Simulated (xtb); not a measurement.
# GFN2-xTB run of C2H9GeNSi (SMILES C[SiH]1N[CH2][GeH2]1)

We compute a single-point energy of C2H9GeNSi. 

The results are computed with xtb 6.7.1.

5 further runs of the same task are left out: 5 set aside as unsound or not needed.

## 1. Starting point

C2H9GeNSi: 14 atoms, total charge 0, spin state singlet. As SMILES, `C[SiH]1N[CH2][GeH2]1`. Geometry: a GFN2-xTB relaxation, a rough one for these elements and not checked as a minimum.

Bond lengths: C1–Si2 1.894 Å, Si2–N3 1.711 Å, N3–C4 1.460 Å, Si2–Ge5 2.361 Å, C4–Ge5 2.008 Å, C1–H6 1.085 Å, C1–H7 1.085 Å, C1–H8 1.085 Å, Si2–H9 1.477 Å, N3–H10 1.008 Å, C4–H11 1.097 Å, C4–H12 1.094 Å, Ge5–H13 1.518 Å, Ge5–H14 1.517 Å. Some angles: C1–Si2–N3 113.9°, C1–Si2–Ge5 122.4°, N3–Si2–Ge5 77.8°, Si2–N3–C4 111.2°, N3–C4–Ge5 96.2°, Si2–Ge5–C4 73.2°, C1–Si2–H9 109.7°, N3–Si2–H9 117.1°, Ge5–Si2–H9 113.1°, Si2–C1–H6 110.5°.

## 2. The energy at GFN2-xTB

Contents of input.inp:

```
$scc
   broydamp=0.8
$end
```

Contents of struc.tmol:

```
$coord
     -3.291865114576      1.714113875864      2.396796335647  c
     -0.058789379737      0.344024640988      1.705251060340  si
      1.406655435388      1.667796688550     -0.855932550888  n
      2.366522923130     -0.272233945514     -2.567627577313  c
      0.523019499513     -3.178160293657     -0.970053111554  ge
     -3.125739290960      3.639291262588      3.080914987284  h
     -4.233269978080      0.620756134678      3.852357883140  h
     -4.492672683208      1.734277253614      0.734744414516  h
      1.415272586516      0.176519317301      4.068542551797  h
      2.120839629668      3.422105039085     -1.052123917147  h
      4.431105406067     -0.421068775089     -2.461235996496  h
      1.901291248508      0.202276284380     -4.524986999939  h
      2.352217696367     -5.346828891539     -0.545734007531  h
     -1.314625773118     -4.302868591250     -2.860931969116  h
$end
```

The run is started by

```
$ xtb --uhf 0 --gfn 2 --sp --input input.inp -P 1 -- struc.tmol | tee struc.out
```

Standard output:

```text
* xtb version 6.7.1
[...]
          :  # basis functions                  41          :
[...]
          :  # electrons                        30          :
[...]
          :  Hamiltonian                  GFN2-xTB          :
[...]
          :  net charge                          0          :
          :  unpaired electrons                  0          :
[...]
   *** convergence criteria satisfied after 15 iterations ***
[...]
         ::                     SUMMARY                     ::
         :::::::::::::::::::::::::::::::::::::::::::::::::::::
         :: total energy             -15.429362203098 Eh    ::
         :: gradient norm              0.000447689456 Eh/a0 ::
         :: HOMO-LUMO gap              4.425634655188 eV    ::
         ::.................................................::
         :: SCC energy               -15.602893904048 Eh    ::
         :: -> isotropic ES            0.023997589027 Eh    ::
         :: -> anisotropic ES          0.003105291098 Eh    ::
         :: -> anisotropic XC          0.004216390720 Eh    ::
         :: -> dispersion             -0.009219997475 Eh    ::
         :: repulsion energy           0.173531700950 Eh    ::
         :: add. restraining           0.000000000000 Eh    ::
         :: total charge              -0.000000000000 e     ::
         :::::::::::::::::::::::::::::::::::::::::::::::::::::
[...]
        15        2.0000           -0.3635677              -9.8932 (HOMO)
        16                         -0.2009286              -5.4675 (LUMO)
[...]
     #   Z          covCN         q      C6AA      α(0)
     1   6 c        3.651    -0.200    24.816     7.155
     2  14 si       3.673     0.480    97.827    18.952
     3   7 n        2.738    -0.330    28.477     7.926
     4   6 c        3.766    -0.057    21.633     6.629
     5  32 ge       3.826     0.044   170.862    23.459
     6   1 h        0.925     0.019     2.748     2.592
     7   1 h        0.925     0.020     2.739     2.588
     8   1 h        0.925     0.040     2.448     2.447
     9   1 h        0.914    -0.076     4.800     3.427
    10   1 h        0.860     0.127     1.568     1.961
    11   1 h        0.924     0.000     3.058     2.735
    12   1 h        0.924     0.010     2.887     2.657
    13   1 h        0.934    -0.044     3.949     3.107
    14   1 h        0.934    -0.033     3.704     3.009
[...]
     #   Z sym  total        # sym  WBO       # sym  WBO       # sym  WBO
 ---------------------------------------------------------------------------
     1   6 c    3.981 --     7 h    0.997     6 h    0.996     8 h    0.988
                             2 si   0.865
     2  14 si   3.740 --     3 n    1.204     1 c    0.865     9 h    0.853
                             5 ge   0.667
     3   7 n    3.295 --     2 si   1.204     4 c    1.023    10 h    0.966
     4   6 c    3.934 --     3 n    1.023    12 h    0.972    11 h    0.968
                             5 ge   0.925
     5  32 ge   3.424 --     4 c    0.925    13 h    0.852    14 h    0.851
                             2 si   0.667
     6   1 h    0.999 --     1 c    0.996
     7   1 h    1.000 --     1 c    0.997
     8   1 h    0.998 --     1 c    0.988
     9   1 h    0.994 --     2 si   0.853
[...]
molecular dipole:
                 x           y           z       tot (Debye)
 q only:       -0.146       0.101       0.517
   full:       -0.070       0.722       0.449       2.169
molecular quadrupole (traceless):
[...]
          | TOTAL ENERGY              -15.429362203098 Eh   |
          | GRADIENT NORM               0.000447689456 Eh/α |
          | HOMO-LUMO GAP               4.425634655188 eV   |
           -------------------------------------------------
[...]
```

Standard error:

```text
normal termination of xtb
```

Run time: 0.073 s. Hardware: 1 thread of Intel Xeon at 2.70GHz, shared host.

## 3. Summary of results

Level: GFN2-xTB.

| quantity | value |
| --- | --- |
| total energy | -15.42936 Eh |
| dipole moment | 2.17 D |
| HOMO energy | -9.89 eV |
| LUMO energy | -5.47 eV |
| HOMO–LUMO gap | 4.43 eV |
| dispersion energy | -24.21 kJ/mol |
| mean polarisability (D4 model) | 88.6 bohr³ |

In words: Mulliken charges run from -0.33 on N3 to +0.48 on Si2.
